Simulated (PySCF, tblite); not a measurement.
# C₆H₁₅N: protonation

Aim: compute the protonation of C₆H₁₅N (`CN(C)C(C)(C)C`).

Computed with tblite 0.8.0 and PySCF 2.14.0 and routines of our own; the level stands in each step. Atoms count from 0.

## Step 1: The starting structure

22 atoms, charge 0, multiplicity 1; geometry from: start built from the parent or by distance geometry.

## Step 2: Relaxing the molecule with GFN2-xTB

What the job is given:

```
{"job": {"kind": "relax", "xc": "GFN2-xTB", "basis": "xTB"}, "charge": 0, "multiplicity": 1}
C      1.484900    -0.964000     0.867900
N      0.869400     0.157400     0.177200
C      1.686600     0.742800    -0.825700
C     -0.521900     0.118500    -0.050600
C     -1.004500    -1.061000    -0.856300
C     -1.196600    -0.084200     1.322800
C     -1.048700     1.436300    -0.551000
H      1.525200    -0.716500     1.959600
H      2.534800    -1.051100     0.519600
H      0.939600    -1.907500     0.673000
H      2.020800     1.744900    -0.489700
H      1.171300     0.795300    -1.822100
H      2.585300     0.138700    -0.930600
H     -0.911900    -1.954400    -0.209000
H     -2.099500    -0.934700    -1.068200
H     -0.410000    -1.212200    -1.759700
H     -0.693400     0.502700     2.129900
H     -1.133600    -1.178500     1.594100
H     -2.269500     0.162700     1.274200
H     -1.765700     1.208200    -1.327600
H     -0.234600     2.084800    -0.909900
H     -1.548600     2.010500     0.280300
```

On the command line:

```bash
> OMP_NUM_THREADS=1 python redox_run.py task.json out
```

The driver reads the jobs from task.json and runs them one after another.

The log of the run:

```text
step      E/eV     max force
  0    -636.42980    2.187
  1    -636.66071    0.845
  2    -636.73488    0.539
  3    -636.77432    0.569
  4    -636.82910    0.487
  5    -636.85282    0.300
  6    -636.86938    0.263
  7    -636.87959    0.227
  8    -636.88693    0.195
  9    -636.89243    0.156
 10    -636.89767    0.178
 11    -636.90377    0.192
 12    -636.91113    0.223
 13    -636.91865    0.239
 14    -636.92586    0.250
 15    -636.93321    0.195
 16    -636.93985    0.196
 17    -636.94448    0.168
 18    -636.94745    0.109
 19    -636.94993    0.111
 20    -636.95315    0.159
 21    -636.95749    0.180
 22    -636.96242    0.155
 23    -636.96740    0.159
 24    -636.97254    0.147
 25    -636.97757    0.190
 26    -636.98168    0.176
 27    -636.98492    0.127
 28    -636.98819    0.116
 29    -636.99233    0.157
 30    -636.99723    0.157
 31    -637.00185    0.145
 32    -637.00572    0.121
 33    -637.00966    0.134
 34    -637.01470    0.165
 35    -637.02032    0.194
 36    -637.02526    0.185
 37    -637.02932    0.153
 38    -637.03286    0.133
 39    -637.03601    0.136
 40    -637.03791    0.169
 41    -637.04111    0.131
 42    -637.04406    0.140
 43    -637.04729    0.123
 44    -637.05349    0.149
 45    -637.06248    0.187
 46    -637.07319    0.222
 47    -637.08189    0.210
 48    -637.08824    0.161
 49    -637.07733    0.448
 50    -637.09359    0.150
 51    -637.09542    0.113
 52    -637.09961    0.092
 53    -637.10097    0.105
 54    -637.10358    0.123
 55    -637.10599    0.130
 56    -637.10898    0.129
 57    -637.11210    0.160
 58    -637.11596    0.149
 59    -637.12024    0.119
 60    -637.12396    0.120
 61    -637.12658    0.137
 62    -637.12773    0.123
 63    -637.12962    0.127
 64    -637.13073    0.072
 65    -637.13199    0.072
 66    -637.13275    0.082
 67    -637.13436    0.089
 68    -637.13610    0.086
 69    -637.13818    0.082
 70    -637.13998    0.083
 71    -637.14156    0.076
 72    -637.14261    0.051
 73    -637.14346    0.055
 74    -637.14431    0.068
 75    -637.14534    0.075
 76    -637.14664    0.074
 77    -637.14820    0.076
 78    -637.14990    0.074
 79    -637.15160    0.086
 80    -637.15329    0.091
 81    -637.15501    0.091
 82    -637.15687    0.094
 83    -637.15900    0.090
 84    -637.16130    0.104
 85    -637.16246    0.169
 86    -637.16510    0.096
 87    -637.16675    0.077
 88    -637.16854    0.068
 89    -637.17041    0.071
 90    -637.17269    0.104
 91    -637.17502    0.120
 92    -637.17717    0.105
 93    -637.17936    0.175
 94    -637.18175    0.133
 95    -637.18590    0.115
 96    -637.18879    0.127
 97    -637.19163    0.154
 98    -637.19499    0.122
 99    -637.19853    0.137
100    -637.20354    0.129
101    -637.20754    0.148
102    -637.21016    0.117
103    -637.21209    0.133
104    -637.21364    0.113
105    -637.21670    0.083
106    -637.21977    0.114
107    -637.22303    0.147
108    -637.22551    0.124
109    -637.22681    0.183
110    -637.22903    0.092
111    -637.23036    0.077
112    -637.23161    0.069
113    -637.23259    0.052
114    -637.23342    0.063
115    -637.23418    0.051
116    -637.23475    0.047
117    -637.23529    0.052
118    -637.23588    0.052
119    -637.23647    0.039
120    -637.23691    0.046
121    -637.23724    0.046
122    -637.23757    0.044
123    -637.23806    0.049
124    -637.23866    0.046
125    -637.23917    0.044
126    -637.23952    0.046
127    -637.23981    0.045
128    -637.24013    0.039
129    -637.24045    0.035
130    -637.24067    0.027
131    -637.24078    0.023
132    -637.24086    0.023
133    -637.24094    0.022
134    -637.24103    0.018
135    -637.24111    0.015
136    -637.24116    0.014
137    -637.24121    0.013
138    -637.24124    0.011
139    -637.24127    0.010
```

Along the way: (not every step is listed)

```csv
step,energy from step 0 (eV),largest force (eV/Å)
0,0.0000,2.1866
1,-0.2309,0.8454
2,-0.3051,0.5391
3,-0.3445,0.5689
4,-0.3993,0.4871
5,-0.4230,0.3001
6,-0.4396,0.2632
7,-0.4498,0.2267
8,-0.4571,0.1953
20,-0.5234,0.1592
32,-0.5759,0.1209
44,-0.6237,0.1491
56,-0.6792,0.1288
68,-0.7063,0.0855
80,-0.7235,0.0906
92,-0.7474,0.1054
104,-0.7838,0.1133
116,-0.8049,0.0474
128,-0.8103,0.0391
134,-0.8112,0.0185
135,-0.8113,0.0146
136,-0.8114,0.0139
137,-0.8114,0.0135
138,-0.8114,0.0114
139,-0.8115,0.0100
```

Distances of close pairs at the start and the end, largest changes first:

```csv
bond,before (Å),after (Å),change (Å)
N1–C3,1.410,1.471,+0.060
C5–H17,1.129,1.086,-0.043
C6–H21,1.127,1.087,-0.040
C4–H14,1.122,1.087,-0.035
C0–H7,1.120,1.085,-0.035
C3–C4,1.508,1.539,+0.031
C5–H16,1.118,1.087,-0.031
C3–C6,1.505,1.535,+0.030
```

The next job starts from the end point, and lists it.

## Step 3: Harmonic vibrations with GFN2-xTB

What the job is given:

```
{"job": {"kind": "ir", "xc": "GFN2-xTB", "basis": "xTB"}, "charge": 0, "multiplicity": 1}
C      1.480004    -1.025755     0.835086
N      0.898482     0.188249     0.297905
C      1.699600     0.650482    -0.817010
C     -0.552597     0.134052     0.064534
C     -0.983654    -0.983973    -0.900806
C     -1.252729    -0.067281     1.417530
C     -1.024455     1.482192    -0.497860
H      0.915634    -1.373883     1.694227
H      2.492207    -0.796501     1.171252
H      1.546651    -1.840793     0.098200
H      1.398355     1.649381    -1.117370
H      1.660829    -0.014363    -1.693837
H      2.736966     0.702019    -0.486219
H     -0.755248    -1.963815    -0.488383
H     -2.055273    -0.927577    -1.074330
H     -0.478150    -0.881714    -1.858618
H     -0.831931     0.613645     2.152410
H     -1.148080    -1.085790     1.780641
H     -2.315521     0.137773     1.318234
H     -2.109469     1.538878    -0.452787
H     -0.730404     1.606688    -1.536470
H     -0.612038     2.296856     0.091971
```

The log of the run:

```text
mode    cm-1     km/mol
  1      31.9      0.39
  2     159.7      0.31
  3     183.7      0.35
  4     206.3      0.12
  5     234.1      0.08
  6     263.6      1.16
  7     284.7      1.69
  8     326.3      0.06
  9     364.7      3.27
 10     365.9      2.02
 11     432.4      0.52
 12     471.8      4.07
 13     480.6      0.04
 14     493.6      4.11
 15     736.1      5.20
 16     868.4      6.38
 17     942.0      1.93
 18     950.1      0.59
 19     956.0      0.25
 20    1011.0     12.53
 21    1027.1      0.47
 22    1032.8     11.47
 23    1041.0      6.94
 24    1075.4      6.43
 25    1147.6      3.46
 26    1191.4     10.10
 27    1199.4     44.42
 28    1229.1     42.06
 29    1265.1     28.32
 30    1278.7     37.07
 31    1393.6      6.38
 32    1396.0      6.90
 33    1412.2      2.63
 34    1419.3      5.17
 35    1427.1      0.05
 36    1480.9      0.18
 37    1486.3      3.36
 38    1491.9      0.29
 39    1493.0      2.37
 40    1496.4      4.83
 41    1508.9      1.65
 42    1511.4      3.69
 43    1514.8      2.29
 44    1516.9      3.38
 45    1531.7      0.23
 46    2842.7     31.44
 47    2852.3    147.45
 48    2990.1     29.74
 49    3003.5     62.47
 50    3027.2      1.61
 51    3029.6     31.75
 52    3032.0      4.42
 53    3037.1     85.54
 54    3040.8      1.35
 55    3041.7     16.39
 56    3044.4     29.82
 57    3047.5     58.39
 58    3049.0     47.92
 59    3052.4     47.28
 60    3060.5     55.62
ZPE 529.237  H(298)-E 556.895  G(298)-E 443.016 kJ/mol  S 381.95 J/(mol K)
```

The strongest bands and the atoms that carry them (share of the mass-weighted mode):

```csv
cm⁻¹,km/mol,atoms
1199,44.4,"C3 26 %, N1 11 %"
2852,147.4,"H9 68 %, H11 24 %"
3004,62.5,H12 88 %
3037,85.5,"H17 20 %, H18 20 %, H13 17 %, H20 14 %"
3048,58.4,"H18 29 %, H17 26 %, H14 18 %"
3049,47.9,H16 78 %
3052,47.3,H10 84 %
3060,55.6,H7 86 %
```

## Step 4: Geometry optimisation at PBE0-D3(BJ)/def2-SVP

The job, as its differences from that of step 3:

```diff
@@ -1,2 +1,2 @@
-{"job": {"kind": "ir", "xc": "GFN2-xTB", "basis": "xTB"}, "charge": 0, "multiplicity": 1}
+{"job": {"xc": "PBE0", "basis": "def2-SVP", "d3": "d3bj", "grid": 1, "kind": "geom"}, "charge": 0, "multiplicity": 1}
 C      1.480004    -1.025755     0.835086
```

The log of the run:

```text
step   0  E = -291.85580296  max force = 0.012073
step   1  E = -291.85789700  max force = 0.002096
step   2  E = -291.85795960  max force = 0.000287
step   3  E = -291.85796823  max force = 0.000255
optimisation converged
```

It took 51 s on 1 thread of Arm Neoverse V2, shared host; peak memory 0.77 GiB.

The steps of the relaxation:

```csv
step,energy from step 0 (eV),largest force component (eV/Å)
0,0.0000,0.6208
1,-0.0570,0.1078
2,-0.0587,0.0148
3,-0.0589,0.0131
```

Close pairs (by a distance rule), those that changed most:

```csv
bond,before (Å),after (Å),change (Å)
C5–H16,1.087,1.100,+0.014
C6–H21,1.087,1.101,+0.014
C4–H14,1.087,1.101,+0.014
C4–H13,1.087,1.101,+0.013
C4–H15,1.088,1.101,+0.013
C5–H17,1.086,1.099,+0.013
C5–H18,1.087,1.100,+0.013
C6–H20,1.087,1.099,+0.013
```

The end geometry stands in the next job.

```csv
at the end point,value
point group (found at 0.08 Å tolerance),C1
"rotational constants (GHz, main isotopes)","3.131, 2.296, 1.919"
dipole moment (D),0.44
```

## Step 5: Harmonic vibrations (C₆H₁₅N): PBE0-D3(BJ)/def2-SVP

What the job is given:

```
{"job": {"xc": "PBE0", "basis": "def2-SVP", "d3": "d3bj", "grid": 2, "kind": "hessian"}, "charge": 0, "multiplicity": 1}
C      1.448012    -1.054573     0.862852
N      0.903734     0.149672     0.286008
C      1.715900     0.592177    -0.819880
C     -0.554262     0.150110     0.059631
C     -1.002037    -0.924197    -0.944179
C     -1.265262    -0.076430     1.398109
C     -0.981725     1.528156    -0.455347
H      0.902804    -1.345613     1.769827
H      2.493073    -0.873477     1.159977
H      1.454035    -1.929677     0.174873
H      1.428994     1.598026    -1.153123
H      1.691812    -0.081158    -1.706471
H      2.765515     0.650197    -0.492276
H     -0.768665    -1.937222    -0.582455
H     -2.089199    -0.874369    -1.108506
H     -0.512593    -0.790370    -1.921310
H     -0.897236     0.641467     2.146420
H     -1.114257    -1.092771     1.788892
H     -2.349375     0.064971     1.278672
H     -2.078560     1.605229    -0.449630
H     -0.649307     1.713585    -1.486737
H     -0.573545     2.319770     0.191325
```

The log of the run:

```text
coarse grid: 16880 points
cycle   1  E = -291.7654313144  dE =  4.041e-01  |g| = 4.221e-01  |ddm| = 4.413e+00
cycle   2  E = -291.7594725300  dE =  5.959e-03  |g| = 4.617e-01  |ddm| = 1.103e+00
cycle   3  E = -291.8160293413  dE = -5.656e-02  |g| = 4.858e-02  |ddm| = 6.069e-01
cycle   4  E = -291.8163714650  dE = -3.421e-04  |g| = 2.816e-02  |ddm| = 7.976e-02
cycle   5  E = -291.8165432737  dE = -1.718e-04  |g| = 4.064e-03  |ddm| = 3.382e-02
cycle   6  E = -291.8165465514  dE = -3.278e-06  |g| = 1.248e-03  |ddm| = 6.053e-03
final grid: 158824 points
cycle   7  E = -291.8577460599  dE = -5.963e-05  |g| = 9.870e-03  |ddm| = 5.119e-02
cycle   8  E = -291.8577362678  dE =  9.792e-06  |g| = 1.160e-02  |ddm| = 2.516e-02
cycle   9  E = -291.8577723912  dE = -3.612e-05  |g| = 8.683e-04  |ddm| = 1.457e-02
cycle  10  E = -291.8577725503  dE = -1.591e-07  |g| = 2.626e-04  |ddm| = 1.187e-03
cycle  11  E = -291.8577725648  dE = -1.444e-08  |g| = 5.443e-05  |ddm| = 2.889e-04
cycle  12  E = -291.8577725653  dE = -4.894e-10  |g| = 2.767e-05  |ddm| = 8.698e-05
cycle  13  E = -291.8577725654  dE = -1.713e-10  |g| = 1.632e-06  |ddm| = 3.158e-05
cycle  14  E = -291.8577725654  dE = -9.095e-13  |g| = 5.356e-07  |ddm| = 3.147e-06
converged SCF energy = -291.8577725654

mode    cm-1
  1      40.2
  2     202.1
  3     207.1
  4     230.5
  5     257.0
  6     263.9
  7     291.3
  8     333.2
  9     363.3
 10     369.7
 11     433.1
 12     470.2
 13     491.8
 14     492.8
 15     715.9
 16     851.9
 17     919.9
 18     933.9
 19     943.9
 20    1020.5
 21    1027.1
 22    1036.2
 23    1073.6
 24    1110.4
 25    1172.1
 26    1217.6
 27    1230.4
 28    1254.1
 29    1318.6
 30    1323.5
 31    1372.5
 32    1378.9
 33    1397.3
 34    1419.8
 35    1440.1
 36    1445.8
 37    1453.0
 38    1457.3
 39    1463.0
 40    1470.7
 41    1472.2
 42    1481.8
 43    1485.1
 44    1494.9
 45    1498.2
 46    2944.7
 47    2954.7
 48    3054.4
 49    3059.2
 50    3064.2
 51    3095.3
 52    3098.8
 53    3148.7
 54    3150.7
 55    3155.3
 56    3158.7
 57    3160.2
 58    3164.2
 59    3168.3
 60    3171.5
ZPE 537.574  H(298)-E 564.676  G(298)-E 452.392 kJ/mol  S 376.60 J/(mol K)
```

Wall time 21 min (1 thread of Arm Neoverse V2, shared host); peak memory 2.6 GiB.

Zero-point energy 537.57 kJ/mol (xTB gave 529.24).

## Step 6: Single point (C₆H₁₅N): wB97X-D3(BJ)/def2-TZVP

Geometry: PBE0-D3(BJ)/def2-SVP.

The job, as its differences from that of step 5:

```diff
@@ -1,2 +1,2 @@
-{"job": {"xc": "PBE0", "basis": "def2-SVP", "d3": "d3bj", "grid": 2, "kind": "hessian"}, "charge": 0, "multiplicity": 1}
+{"job": {"kind": "sp", "xc": "wB97X", "basis": "def2-TZVP", "d3": "d3bj", "grid": 2}, "charge": 0, "multiplicity": 1}
 C      1.448012    -1.054573     0.862852
```

The log of the run:

```text
coarse grid: 16880 points
cycle   1  E = -292.6795535650  dE =  8.237e-01  |g| = 3.137e-01  |ddm| = 3.146e+00
cycle   2  E = -292.7005137548  dE = -2.096e-02  |g| = 1.778e-01  |ddm| = 4.228e-01
cycle   3  E = -292.7065820488  dE = -6.068e-03  |g| = 5.025e-02  |ddm| = 1.459e-01
cycle   4  E = -292.7070955501  dE = -5.135e-04  |g| = 1.747e-02  |ddm| = 6.392e-02
cycle   5  E = -292.7071590359  dE = -6.349e-05  |g| = 3.828e-03  |ddm| = 1.685e-02
cycle   6  E = -292.7071630740  dE = -4.038e-06  |g| = 7.435e-04  |ddm| = 7.902e-03
final grid: 158824 points
cycle   7  E = -292.6842044927  dE = -8.305e-05  |g| = 3.677e-03  |ddm| = 7.325e-02
cycle   8  E = -292.6842069439  dE = -2.451e-06  |g| = 2.241e-03  |ddm| = 1.081e-02
cycle   9  E = -292.6842080512  dE = -1.107e-06  |g| = 3.675e-04  |ddm| = 2.010e-03
cycle  10  E = -292.6842080944  dE = -4.315e-08  |g| = 1.426e-04  |ddm| = 1.271e-03
cycle  11  E = -292.6842080991  dE = -4.761e-09  |g| = 3.563e-05  |ddm| = 1.891e-04
converged SCF energy = -292.6842080991
```

Wall time 30 s (1 thread of Arm Neoverse V2, shared host); peak memory 1.5 GiB.

## Step 7: Relaxing the molecule with GFN2-xTB

This step treats C6H16N+, `C[NH+](C)C(C)(C)C`.

What the job is given:

```
{"job": {"kind": "relax", "xc": "GFN2-xTB", "basis": "xTB"}, "charge": 1, "multiplicity": 1}
C      1.464300    -1.060700     0.857600
N      0.893000     0.158300     0.263000
C      1.733300     0.584600    -0.816700
C     -0.556800     0.164700     0.039000
C     -1.005300    -0.928000    -0.932800
C     -1.276300    -0.078200     1.389300
C     -0.981300     1.534000    -0.466400
H      0.914300    -1.336600     1.774900
H      2.502100    -0.880300     1.158700
H      1.444700    -1.932400     0.180200
H      1.422100     1.594100    -1.160000
H      1.683400    -0.087900    -1.706600
H      2.754300     0.652500    -0.475700
H     -0.761200    -1.939100    -0.591300
H     -2.096700    -0.857400    -1.108000
H     -0.519000    -0.788500    -1.900300
H     -0.896000     0.647600     2.149400
H     -1.117800    -1.104200     1.785400
H     -2.351500     0.070800     1.287100
H     -2.069200     1.608100    -0.440800
H     -0.656900     1.726100    -1.481600
H     -0.576500     2.324700     0.190600
H      0.766600    -0.514300    -0.465600
```

The log of the run:

```text
step      E/eV     max force
  0    -636.90775    3.228
  1    -637.23753    1.630
  2    -637.38152    1.497
  3    -637.59846    1.388
  4    -637.83812    2.279
  5    -638.06682    2.203
  6    -638.32876    1.048
  7    -638.51444    0.998
  8    -638.63234    1.047
  9    -638.80465    1.292
 10    -638.93996    0.760
 11    -639.04540    0.651
 12    -639.13279    0.789
 13    -639.21836    1.167
 14    -639.29459    1.086
 15    -639.36740    0.594
 16    -639.41819    0.445
 17    -639.45058    0.671
 18    -639.48755    0.612
 19    -639.50733    0.295
 20    -639.52154    0.274
 21    -639.53402    0.294
 22    -639.54343    0.277
 23    -639.54920    0.174
 24    -639.55263    0.159
 25    -639.55588    0.186
 26    -639.56030    0.267
 27    -639.56522    0.243
 28    -639.56859    0.118
 29    -639.57011    0.077
 30    -639.57118    0.090
 31    -639.57279    0.159
 32    -639.57517    0.189
 33    -639.57814    0.152
 34    -639.58133    0.119
 35    -639.58485    0.129
 36    -639.58892    0.166
 37    -639.59333    0.186
 38    -639.59738    0.126
 39    -639.60113    0.148
 40    -639.60561    0.169
 41    -639.61211    0.213
 42    -639.62078    0.238
 43    -639.63041    0.267
 44    -639.62485    0.691
 45    -639.65290    0.274
 46    -639.66543    0.222
 47    -639.69165    0.282
 48    -639.70173    0.278
 49    -639.72614    0.278
 50    -639.74110    0.261
 51    -639.75225    0.356
 52    -639.75127    0.572
 53    -639.76555    0.128
 54    -639.76815    0.131
 55    -639.77537    0.152
 56    -639.78067    0.181
 57    -639.78879    0.184
 58    -639.79391    0.169
 59    -639.79868    0.153
 60    -639.80260    0.154
 61    -639.80529    0.108
 62    -639.80730    0.108
 63    -639.80933    0.095
 64    -639.81426    0.113
 65    -639.81852    0.140
 66    -639.82413    0.155
 67    -639.82971    0.177
 68    -639.83798    0.175
 69    -639.84854    0.192
 70    -639.86009    0.226
 71    -639.86917    0.214
 72    -639.87705    0.199
 73    -639.87432    0.475
 74    -639.89295    0.284
 75    -639.90123    0.199
 76    -639.92007    0.231
 77    -639.92489    0.194
 78    -639.93387    0.179
 79    -639.94706    0.303
 80    -639.95804    0.364
 81    -639.97099    0.367
 82    -639.98055    0.252
 83    -639.98483    0.263
 84    -639.98845    0.162
 85    -639.99188    0.136
 86    -639.99710    0.152
 87    -640.00189    0.172
 88    -640.00563    0.133
 89    -640.00847    0.145
 90    -640.01139    0.169
 91    -640.01482    0.151
 92    -640.01906    0.177
 93    -640.02331    0.150
 94    -640.02686    0.123
 95    -640.02938    0.099
 96    -640.03151    0.095
 97    -640.03338    0.093
 98    -640.03485    0.072
 99    -640.03627    0.077
100    -640.03791    0.102
101    -640.03993    0.136
102    -640.04235    0.123
103    -640.04530    0.107
104    -640.04884    0.126
105    -640.05267    0.193
106    -640.05639    0.154
107    -640.05999    0.268
108    -640.06479    0.165
109    -640.07246    0.193
110    -640.08306    0.298
111    -640.09037    0.262
112    -640.09589    0.161
113    -640.09977    0.125
114    -640.10220    0.117
115    -640.10721    0.102
116    -640.11002    0.108
117    -640.11388    0.124
118    -640.11792    0.132
119    -640.12311    0.159
120    -640.12912    0.126
121    -640.13414    0.131
122    -640.13734    0.108
123    -640.13984    0.110
124    -640.14251    0.107
125    -640.14545    0.111
126    -640.14786    0.109
127    -640.14950    0.109
128    -640.15071    0.072
129    -640.15192    0.066
130    -640.15354    0.065
131    -640.15466    0.071
132    -640.15577    0.061
133    -640.15665    0.054
134    -640.15730    0.053
135    -640.15780    0.050
136    -640.15828    0.049
137    -640.15873    0.050
138    -640.15910    0.040
139    -640.15939    0.032
140    -640.15966    0.033
141    -640.15994    0.034
142    -640.16022    0.031
143    -640.16053    0.039
144    -640.16087    0.036
145    -640.16125    0.036
146    -640.16162    0.042
147    -640.16195    0.041
148    -640.16222    0.037
149    -640.16242    0.027
150    -640.16257    0.025
151    -640.16269    0.030
152    -640.16283    0.033
153    -640.16302    0.037
154    -640.16326    0.033
155    -640.16355    0.035
156    -640.16387    0.046
157    -640.16422    0.041
158    -640.16459    0.033
159    -640.16493    0.032
160    -640.16522    0.038
161    -640.16546    0.038
162    -640.16568    0.030
163    -640.16586    0.026
164    -640.16601    0.025
165    -640.16612    0.025
166    -640.16621    0.019
167    -640.16629    0.019
168    -640.16637    0.022
169    -640.16644    0.021
170    -640.16651    0.017
171    -640.16657    0.018
172    -640.16662    0.016
173    -640.16666    0.014
174    -640.16671    0.013
175    -640.16676    0.018
176    -640.16682    0.015
177    -640.16686    0.011
178    -640.16690    0.012
179    -640.16694    0.013
180    -640.16697    0.015
181    -640.16699    0.011
182    -640.16701    0.007
```

The steps of the relaxation: (not every step is listed)

```csv
step,energy from step 0 (eV),largest force (eV/Å)
0,0.0000,3.2280
1,-0.3298,1.6296
2,-0.4738,1.4975
3,-0.6907,1.3880
4,-0.9304,2.2792
5,-1.1591,2.2027
6,-1.4210,1.0481
7,-1.6067,0.9980
8,-1.7246,1.0474
24,-2.6449,0.1585
40,-2.6979,0.1689
56,-2.8729,0.1812
72,-2.9693,0.1994
88,-3.0979,0.1329
104,-3.1411,0.1262
120,-3.2214,0.1256
136,-3.2505,0.0494
152,-3.2551,0.0330
168,-3.2586,0.0218
177,-3.2591,0.0114
178,-3.2592,0.0118
179,-3.2592,0.0135
180,-3.2592,0.0149
181,-3.2592,0.0107
182,-3.2593,0.0067
```

Close pairs (by a distance rule), those that changed most:

```csv
bond,before (Å),after (Å),change (Å)
N1–C3,1.467,1.537,+0.070
N1–C2,1.433,1.476,+0.043
C5–H16,1.118,1.086,-0.031
C2–H11,1.117,1.086,-0.031
C3–C5,1.549,1.522,-0.027
N1–H22,1.000,1.026,+0.026
C5–H17,1.111,1.086,-0.025
C2–H10,1.111,1.087,-0.023
```

The final coordinates are the input of the step that follows.

(Part 1 of 2 ends here.)
